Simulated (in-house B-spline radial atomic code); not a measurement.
**Bi⁶⁰⁺: excited configurations in jj coupling**

Wanted: excitation energies of Bi⁶⁰⁺ as differences of total energies (ΔSCF).

Method: Dirac-Hartree-Fock, average of configuration, Fermi nucleus, basis-set limit. Code: in-house B-spline radial atomic code version 1.

### Step 1. What is computed

```
element       : bismuth (Z = 83)
charge        : +60
electrons     : 23
configuration : 1s2 2s2 2p6 3s2 3p6 3d-4 3d+1
Hamiltonian   : Dirac-Coulomb
nucleus       : Fermi, rms radius 5.521 fm
```

In configurations, a minus sign after the shell means j = l − 1/2 and a plus sign j = l + 1/2; the count of electrons follows.

Settings of the run:

```ini
Z = 83
electrons = 23.0
configuration = 1s2 2s2 2p6 3s2 3p6 3d-4 3d+1
hamiltonian = dirac
method = hf
spin_polarised = False
nucleus = fermi
rms_radius = 5.5211
mass_number = 209
atomic_mass = 208.980398599
speed_of_light = 137.035999084
```

The reference is known from an earlier run: -18064.885081 hartree in all. Up to eight levels, counted from the top:

| orbital | occupation | energy (eV) | <r> (bohr) |
| --- | --- | --- | --- |
| 2s1/2 | 2 | -20596.1 | 0.06539 |
| 2p1/2 | 2 | -19959.5 | 0.05368 |
| 2p3/2 | 4 | -17590.6 | 0.06244 |
| 3s1/2 | 2 | -7726.35 | 0.1640 |
| 3p1/2 | 2 | -7471.63 | 0.1542 |
| 3p3/2 | 4 | -6856.61 | 0.1684 |
| 3d3/2 | 4 | -6497.74 | 0.1446 |
| 3d5/2 | 1 | -6363.23 | 0.1490 |

### Step 2. Run with 1s2 2s2 2p6 3s2 3p-1 3p+4 3d-4 3d+1 4s1

Settings: those of step 1 with these lines changed.

```diff
@@ -2,3 +2,3 @@
 electrons = 23.0
-configuration = 1s2 2s2 2p6 3s2 3p6 3d-4 3d+1
+configuration = 1s2 2s2 2p6 3s2 3p-1 3p+4 3d-4 3d+1 4s1
 hamiltonian = dirac
```

From the run's result record (rounded, not every field):

```text
status: converged
iterations: 7
energy [hartree]: {"total": -17935.7612189, "kinetic": 21417.9323321, "nuclear": -41475.6241879, "coulomb": 2346.47888678, "exact_exchange": -224.548249821}
breit [hartree]: {"gaunt": 25.51568, "retardation": -2.520838, "frequency_dependence": -0.5808755}
qed [hartree]: {"self_energy": 21.91777, "uehling": -4.742327, "wichmann_kroll": 0.2217682}
recoil [hartree]: 0.0315445
total_with_corrections [hartree]: -17895.9185026
orbitals [hartree, bohr; first row names the columns]:
  - ["name", "occ", "eps", "<r>"]
  - ["1s1/2", 2.0, -3507.4146, 0.015789]
  - ["2s1/2", 2.0, -760.14357, 0.065335]
  - ["2p1/2", 2.0, -736.57046, 0.053697]
  - ["2p3/2", 4.0, -649.72115, 0.062383]
  - ["3s1/2", 2.0, -285.5564, 0.16353]
  - ["3p1/2", 1.0, -276.8392, 0.15356]
  - ["3p3/2", 4.0, -253.77717, 0.16784]
  - ["3d3/2", 4.0, -240.57461, 0.14399]
  - ["3d5/2", 1.0, -235.96224, 0.14833]
  - ["4s1/2", 1.0, -145.36745, 0.31553]
sum_r [bohr^k]: {"-1": 499.7709, "1": 2.710944, "2": 0.4901395}
energy_minus_base [hartree]: 129.123862
energy_minus_base_with_corrections [hartree]: 128.760586
```

It took 0.33 s on 1 thread, shared host.

energy_minus_base is the energy less that of the reference run.

### Step 3. Run with 1s2 2s2 2p6 3s2 3p6 3d-1 3d+3 6g-1

Settings: those of step 2 with these lines changed.

```diff
@@ -2,3 +2,3 @@
 electrons = 23.0
-configuration = 1s2 2s2 2p6 3s2 3p-1 3p+4 3d-4 3d+1 4s1
+configuration = 1s2 2s2 2p6 3s2 3p6 3d-1 3d+3 6g-1
 hamiltonian = dirac
```

From the record:

```text
status: converged
iterations: 7
energy [hartree]: {"total": -17868.7519765, "kinetic": 21362.7594447, "nuclear": -41301.8424925, "coulomb": 2292.29468007, "exact_exchange": -221.963608793}
breit [hartree]: {"gaunt": 25.46926, "retardation": -2.530653, "frequency_dependence": -0.5832965}
qed [hartree]: {"self_energy": 21.86519, "uehling": -4.726437, "wichmann_kroll": 0.2211591}
recoil [hartree]: 0.03136333
total_with_corrections [hartree]: -17829.0053938
orbitals [hartree, bohr; first row names the columns]:
  - ["name", "occ", "eps", "<r>"]
  - ["1s1/2", 2.0, -3509.5311, 0.015791]
  - ["2s1/2", 2.0, -762.83255, 0.065333]
  - ["2p1/2", 2.0, -738.96461, 0.053563]
  - ["2p3/2", 4.0, -652.78734, 0.062399]
  - ["3s1/2", 2.0, -287.74587, 0.16326]
  - ["3p1/2", 2.0, -277.50814, 0.15358]
  - ["3p3/2", 4.0, -256.09549, 0.16738]
  - ["3d3/2", 1.0, -242.95858, 0.14365]
  - ["3d5/2", 3.0, -238.22978, 0.14788]
  - ["6g7/2", 1.0, -52.077078, 0.71242]
sum_r [bohr^k]: {"-1": 497.6769, "1": 3.121861, "2": 0.9547201}
energy_minus_base [hartree]: 196.133105
energy_minus_base_with_corrections [hartree]: 195.673695
```

Wall time 0.43 s (1 thread, shared host).

### Step 4. Run with 1s2 2s2 2p6 3s2 3p6 3d-3 3d+1 4d+1

Settings: those of step 3 with these lines changed.

```diff
@@ -2,3 +2,3 @@
 electrons = 23.0
-configuration = 1s2 2s2 2p6 3s2 3p6 3d-1 3d+3 6g-1
+configuration = 1s2 2s2 2p6 3s2 3p6 3d-3 3d+1 4d+1
 hamiltonian = dirac
```

From the record:

```text
status: converged
iterations: 19
energy [hartree]: {"total": -17952.2920929, "kinetic": 21466.1550479, "nuclear": -41537.9390622, "coulomb": 2344.86646752, "exact_exchange": -225.374546157}
breit [hartree]: {"gaunt": 25.74728, "retardation": -2.550031, "frequency_dependence": -0.5772194}
qed [hartree]: {"self_energy": 21.84104, "uehling": -4.725401, "wichmann_kroll": 0.2211115}
recoil [hartree]: 0.03128694
total_with_corrections [hartree]: -17912.3040262
orbitals [hartree, bohr; first row names the columns]:
  - ["name", "occ", "eps", "<r>"]
  - ["1s1/2", 2.0, -3506.658, 0.015791]
  - ["2s1/2", 2.0, -760.23007, 0.065357]
  - ["2p1/2", 2.0, -736.73383, 0.053631]
  - ["2p3/2", 4.0, -649.88578, 0.062401]
  - ["3s1/2", 2.0, -285.88067, 0.16349]
  - ["3p1/2", 2.0, -276.35087, 0.15367]
  - ["3p3/2", 4.0, -253.92966, 0.1678]
  - ["3d3/2", 3.0, -241.09009, 0.14394]
  - ["3d5/2", 1.0, -222.59069, 0.13669]
  - ["4d5/2", 1.0, -139.97053, 0.32575]
sum_r [bohr^k]: {"-1": 500.5214, "1": 2.71893, "2": 0.4942604}
energy_minus_base [hartree]: 112.592988
energy_minus_base_with_corrections [hartree]: 112.375063
```

Run time: 0.78 s. Hardware: 1 thread, shared host.

### Step 5. Run with 1s2 2s2 2p6 3s2 3p-1 3p+4 3d-4 3d+1 7p+1

Settings: those of step 4 with these lines changed.

```diff
@@ -2,3 +2,3 @@
 electrons = 23.0
-configuration = 1s2 2s2 2p6 3s2 3p6 3d-3 3d+1 4d+1
+configuration = 1s2 2s2 2p6 3s2 3p-1 3p+4 3d-4 3d+1 7p+1
 hamiltonian = dirac
```

From the record:

```text
status: converged
iterations: 7
energy [hartree]: {"total": -17831.376063, "kinetic": 21287.3710936, "nuclear": -41187.2404778, "coulomb": 2291.91573155, "exact_exchange": -223.422410374}
breit [hartree]: {"gaunt": 25.39979, "retardation": -2.50696, "frequency_dependence": -0.5847494}
qed [hartree]: {"self_energy": 21.79917, "uehling": -4.716729, "wichmann_kroll": 0.2206227}
recoil [hartree]: 0.03132368
total_with_corrections [hartree]: -17791.7335901
orbitals [hartree, bohr; first row names the columns]:
  - ["name", "occ", "eps", "<r>"]
  - ["1s1/2", 2.0, -3510.3413, 0.015789]
  - ["2s1/2", 2.0, -762.68915, 0.06533]
  - ["2p1/2", 2.0, -739.23199, 0.053684]
  - ["2p3/2", 4.0, -652.34013, 0.062366]
  - ["3s1/2", 2.0, -287.67526, 0.16342]
  - ["3p1/2", 1.0, -279.07828, 0.15341]
  - ["3p3/2", 4.0, -255.97164, 0.16763]
  - ["3d3/2", 4.0, -242.86647, 0.1438]
  - ["3d5/2", 1.0, -238.23995, 0.14813]
  - ["7p3/2", 1.0, -40.976119, 1.1003]
sum_r [bohr^k]: {"-1": 496.296, "1": 3.493479, "2": 1.731771}
energy_minus_base [hartree]: 233.509018
energy_minus_base_with_corrections [hartree]: 232.945499
```

Run time: 0.38 s. Hardware: 1 thread, shared host.

### Step 6. Configuration 1s2 2s2 2p6 3s2 3p6 3d-1 3d+3 7p-1

Settings: those of step 5 with these lines changed.

```diff
@@ -2,3 +2,3 @@
 electrons = 23.0
-configuration = 1s2 2s2 2p6 3s2 3p-1 3p+4 3d-4 3d+1 7p+1
+configuration = 1s2 2s2 2p6 3s2 3p6 3d-1 3d+3 7p-1
 hamiltonian = dirac
```

From the record:

```text
status: converged
iterations: 7
energy [hartree]: {"total": -17858.9696629, "kinetic": 21357.0528999, "nuclear": -41276.3904403, "coulomb": 2282.41207174, "exact_exchange": -222.044194199}
breit [hartree]: {"gaunt": 25.5034, "retardation": -2.535318, "frequency_dependence": -0.5827333}
qed [hartree]: {"self_energy": 21.86739, "uehling": -4.726932, "wichmann_kroll": 0.2211876}
recoil [hartree]: 0.03129572
total_with_corrections [hartree]: -17819.1913682
orbitals [hartree, bohr; first row names the columns]:
  - ["name", "occ", "eps", "<r>"]
  - ["1s1/2", 2.0, -3509.8698, 0.015791]
  - ["2s1/2", 2.0, -763.25872, 0.065336]
  - ["2p1/2", 2.0, -739.38797, 0.053564]
  - ["2p3/2", 4.0, -653.20819, 0.062403]
  - ["3s1/2", 2.0, -288.23994, 0.16327]
  - ["3p1/2", 2.0, -278.00588, 0.15357]
  - ["3p3/2", 4.0, -256.58865, 0.16739]
  - ["3d3/2", 1.0, -243.44225, 0.14366]
  - ["3d5/2", 3.0, -238.71755, 0.14789]
  - ["7p1/2", 1.0, -42.29484, 1.0655]
sum_r [bohr^k]: {"-1": 497.3702, "1": 3.475053, "2": 1.653135}
energy_minus_base [hartree]: 205.915418
energy_minus_base_with_corrections [hartree]: 205.487721
```

It took 0.42 s on 1 thread, shared host.

Radial density 4πr²n(r) and radial functions P(r) = rR(r):

| r (bohr) | 4πr²n | 3d5/2 | 7p1/2 |
| --- | --- | --- | --- |
| 0.00153 | 24.23 | 0.0001 | 0.0234 |
| 0.00230 | 40.84 | 0.0005 | 0.0363 |
| 0.00347 | 64.75 | 0.0015 | 0.0575 |
| 0.00524 | 93.18 | 0.0047 | 0.0924 |
| 0.00790 | 116.3 | 0.0147 | 0.1479 |
| 0.0119 | 121.0 | 0.0441 | 0.2285 |
| 0.0179 | 109.3 | 0.1249 | 0.3246 |
| 0.0271 | 113.5 | 0.3325 | 0.3868 |
| 0.0408 | 143.5 | 0.7798 | 0.2972 |
| 0.0615 | 127.7 | 1.5524 | -0.0547 |
| 0.0927 | 82.19 | 2.4243 | -0.4733 |
| 0.140 | 91.80 | 2.6531 | -0.2452 |
| 0.211 | 47.18 | 1.7200 | 0.5822 |
| 0.318 | 4.027 | 0.5121 | -0.0672 |
| 0.479 | 0.2960 | 0.0472 | -0.5175 |
| 0.722 | 0.8081 | 0.0007 | 0.8989 |
| 1.09 | 1.470 | 0.0000 | -1.2126 |
| 1.64 | 0.1942 | 0.0000 | -0.4406 |
| 2.47 | 3.472e-05 | 0.0000 | -0.0059 |
| 3.73 | 1.690e-09 | 0.0000 | 0.0000 |

Clear maxima of the radial density (full grid of the record): 0.0097, 0.050, 0.14, 0.72, 1.1 bohr.

### Step 7. Configuration 1s2 2s2 2p6 3s2 3p6 3d-1 3d+4

Settings: those of step 6 with these lines changed.

```diff
@@ -2,3 +2,3 @@
 electrons = 23.0
-configuration = 1s2 2s2 2p6 3s2 3p6 3d-1 3d+3 7p-1
+configuration = 1s2 2s2 2p6 3s2 3p6 3d-1 3d+4
 hamiltonian = dirac
```

From the record:

```text
status: converged
iterations: 7
energy [hartree]: {"total": -18050.7886382, "kinetic": 21543.0536884, "nuclear": -41763.1320771, "coulomb": 2398.72978623, "exact_exchange": -229.440035691}
breit [hartree]: {"gaunt": 25.67812, "retardation": -2.569539, "frequency_dependence": -0.5845075}
qed [hartree]: {"self_energy": 21.86127, "uehling": -4.724185, "wichmann_kroll": 0.221054}
recoil [hartree]: 0.03133375
total_with_corrections [hartree]: -18010.8750958
orbitals [hartree, bohr; first row names the columns]:
  - ["name", "occ", "eps", "<r>"]
  - ["1s1/2", 2.0, -3503.9021, 0.015791]
  - ["2s1/2", 2.0, -757.48922, 0.065376]
  - ["2p1/2", 2.0, -733.43586, 0.053592]
  - ["2p3/2", 4.0, -647.50357, 0.062464]
  - ["3s1/2", 2.0, -284.13314, 0.1639]
  - ["3p1/2", 2.0, -273.63289, 0.15429]
  - ["3p3/2", 4.0, -252.66174, 0.16818]
  - ["3d3/2", 1.0, -238.81348, 0.14455]
  - ["3d5/2", 4.0, -234.20943, 0.14882]
sum_r [bohr^k]: {"-1": 503.2346, "1": 2.568306, "2": 0.4117408}
energy_minus_base [hartree]: 14.0964431
energy_minus_base_with_corrections [hartree]: 13.8039929
```

Run time: 0.32 s. Hardware: 1 thread, shared host.

### Step 8. Run with 1s2 2s2 2p6 3s2 3p6 3d-2 3d+3

Settings: those of step 7 with these lines changed.

```diff
@@ -2,3 +2,3 @@
 electrons = 23.0
-configuration = 1s2 2s2 2p6 3s2 3p6 3d-1 3d+4
+configuration = 1s2 2s2 2p6 3s2 3p6 3d-2 3d+3
 hamiltonian = dirac
```

From the record:

```text
status: converged
iterations: 7
energy [hartree]: {"total": -18055.3749235, "kinetic": 21557.1565653, "nuclear": -41784.8793781, "coulomb": 2400.18849817, "exact_exchange": -227.84060896}
breit [hartree]: {"gaunt": 25.75214, "retardation": -2.570171, "frequency_dependence": -0.581339}
qed [hartree]: {"self_energy": 21.84927, "uehling": -4.724011, "wichmann_kroll": 0.2210462}
recoil [hartree]: 0.03132455
total_with_corrections [hartree]: -18015.3966584
orbitals [hartree, bohr; first row names the columns]:
  - ["name", "occ", "eps", "<r>"]
  - ["1s1/2", 2.0, -3503.6362, 0.015791]
  - ["2s1/2", 2.0, -757.29224, 0.065381]
  - ["2p1/2", 2.0, -733.45846, 0.05362]
  - ["2p3/2", 4.0, -647.15147, 0.062456]
  - ["3s1/2", 2.0, -284.06878, 0.16393]
  - ["3p1/2", 2.0, -273.94862, 0.15424]
  - ["3p3/2", 4.0, -252.43384, 0.16826]
  - ["3d3/2", 2.0, -238.80572, 0.14458]
  - ["3d5/2", 3.0, -234.0886, 0.14888]
sum_r [bohr^k]: {"-1": 503.4966, "1": 2.564591, "2": 0.4106013}
energy_minus_base [hartree]: 9.5101577
energy_minus_base_with_corrections [hartree]: 9.28243035
```

Wall time 0.32 s (1 thread, shared host).

### Step 9. 1s2 2s2 2p6 3s2 3p6 3d+5

Settings: those of step 8 with these lines changed.

```diff
@@ -2,3 +2,3 @@
 electrons = 23.0
-configuration = 1s2 2s2 2p6 3s2 3p6 3d-2 3d+3
+configuration = 1s2 2s2 2p6 3s2 3p6 3d+5
 hamiltonian = dirac
```

From the record:

```text
status: converged
iterations: 7
energy [hartree]: {"total": -18046.3150278, "kinetic": 21529.0613078, "nuclear": -41741.5193972, "coulomb": 2400.60439337, "exact_exchange": -234.461331759}
breit [hartree]: {"gaunt": 25.63699, "retardation": -2.56893, "frequency_dependence": -0.5876986}
qed [hartree]: {"self_energy": 21.87328, "uehling": -4.724358, "wichmann_kroll": 0.2210617}
recoil [hartree]: 0.03134286
total_with_corrections [hartree]: -18006.4333391
orbitals [hartree, bohr; first row names the columns]:
  - ["name", "occ", "eps", "<r>"]
  - ["1s1/2", 2.0, -3504.1664, 0.015791]
  - ["2s1/2", 2.0, -757.68468, 0.065371]
  - ["2p1/2", 2.0, -733.41163, 0.053563]
  - ["2p3/2", 4.0, -647.85438, 0.062472]
  - ["3s1/2", 2.0, -284.1968, 0.16387]
  - ["3p1/2", 2.0, -273.31621, 0.15433]
  - ["3p3/2", 4.0, -252.88894, 0.1681]
  - ["3d5/2", 5.0, -234.32946, 0.14877]
sum_r [bohr^k]: {"-1": 502.9742, "1": 2.571977, "2": 0.4128635}
energy_minus_base [hartree]: 18.5700534
energy_minus_base_with_corrections [hartree]: 18.2457496
```

Wall time 0.25 s (1 thread, shared host).

### Step 10. Configuration 1s2 2s2 2p6 3s2 3p6 3d-3 3d+2

Settings: those of step 9 with these lines changed.

```diff
@@ -2,3 +2,3 @@
 electrons = 23.0
-configuration = 1s2 2s2 2p6 3s2 3p6 3d+5
+configuration = 1s2 2s2 2p6 3s2 3p6 3d-3 3d+2
 hamiltonian = dirac
```

From the record:

```text
status: converged
iterations: 7
energy [hartree]: {"total": -18060.0737746, "kinetic": 21571.3695681, "nuclear": -41806.761022, "coulomb": 2404.97796584, "exact_exchange": -229.660286511}
breit [hartree]: {"gaunt": 25.85899, "retardation": -2.570828, "frequency_dependence": -0.5781931}
qed [hartree]: {"self_energy": 21.83729, "uehling": -4.723836, "wichmann_kroll": 0.2210384}
recoil [hartree]: 0.03131526
total_with_corrections [hartree]: -18019.9979985
orbitals [hartree, bohr; first row names the columns]:
  - ["name", "occ", "eps", "<r>"]
  - ["1s1/2", 2.0, -3503.3686, 0.015791]
  - ["2s1/2", 2.0, -757.09373, 0.065386]
  - ["2p1/2", 2.0, -733.47943, 0.053649]
  - ["2p3/2", 4.0, -646.7981, 0.062448]
  - ["3s1/2", 2.0, -284.00372, 0.16395]
  - ["3p1/2", 2.0, -274.26338, 0.1542]
  - ["3p3/2", 4.0, -252.20524, 0.16834]
  - ["3d3/2", 3.0, -238.79705, 0.14462]
  - ["3d5/2", 2.0, -233.96697, 0.14893]
sum_r [bohr^k]: {"-1": 503.7602, "1": 2.560831, "2": 0.4094449}
energy_minus_base [hartree]: 4.81130659
energy_minus_base_with_corrections [hartree]: 4.68109018
```

Run time: 0.32 s. Hardware: 1 thread, shared host.

### Step 11. The excitation energies

| net move | configuration | energy above the reference (eV) | with Breit, QED, recoil (eV) | largest <r> (bohr) |
| --- | --- | --- | --- | --- |
| 3d3/2 → 3d5/2 | 1s2 2s2 2p6 3s2 3p6 3d-3 3d+2 | 130.92 | 127.38 | 0.168 |
| 2×3d3/2 → 2×3d5/2 | 1s2 2s2 2p6 3s2 3p6 3d-2 3d+3 | 258.78 | 252.59 | 0.168 |
| 3×3d3/2 → 3×3d5/2 | 1s2 2s2 2p6 3s2 3p6 3d-1 3d+4 | 383.58 | 375.63 | 0.168 |
| 4×3d3/2 → 4×3d5/2 | 1s2 2s2 2p6 3s2 3p6 3d+5 | 505.32 | 496.49 | 0.168 |
| 3d3/2 → 4d5/2 | 1s2 2s2 2p6 3s2 3p6 3d-3 3d+1 4d+1 | 3063.81 | 3057.88 | 0.326 |
| 3p1/2 → 4s | 1s2 2s2 2p6 3s2 3p-1 3p+4 3d-4 3d+1 4s1 | 3513.64 | 3503.75 | 0.316 |
| 3×3d3/2 → 2×3d5/2, 6g7/2 | 1s2 2s2 2p6 3s2 3p6 3d-1 3d+3 6g-1 | 5337.05 | 5324.55 | 0.712 |
| 3×3d3/2 → 2×3d5/2, 7p1/2 | 1s2 2s2 2p6 3s2 3p6 3d-1 3d+3 7p-1 | 5603.24 | 5591.61 | 1.07 |
| 3p1/2 → 7p3/2 | 1s2 2s2 2p6 3s2 3p-1 3p+4 3d-4 3d+1 7p+1 | 6354.10 | 6338.77 | 1.10 |

What this shows: The lowest of them is 3d3/2 → 3d5/2 at 130.92 eV and the highest 3p1/2 → 7p3/2 at 6354.10 eV. Two partly filled shells share a symmetry and can mix in the average, which may lower the energy, for: 3d3/2 → 4d5/2. These are averages over configurations, without correlation, not spectroscopic levels.
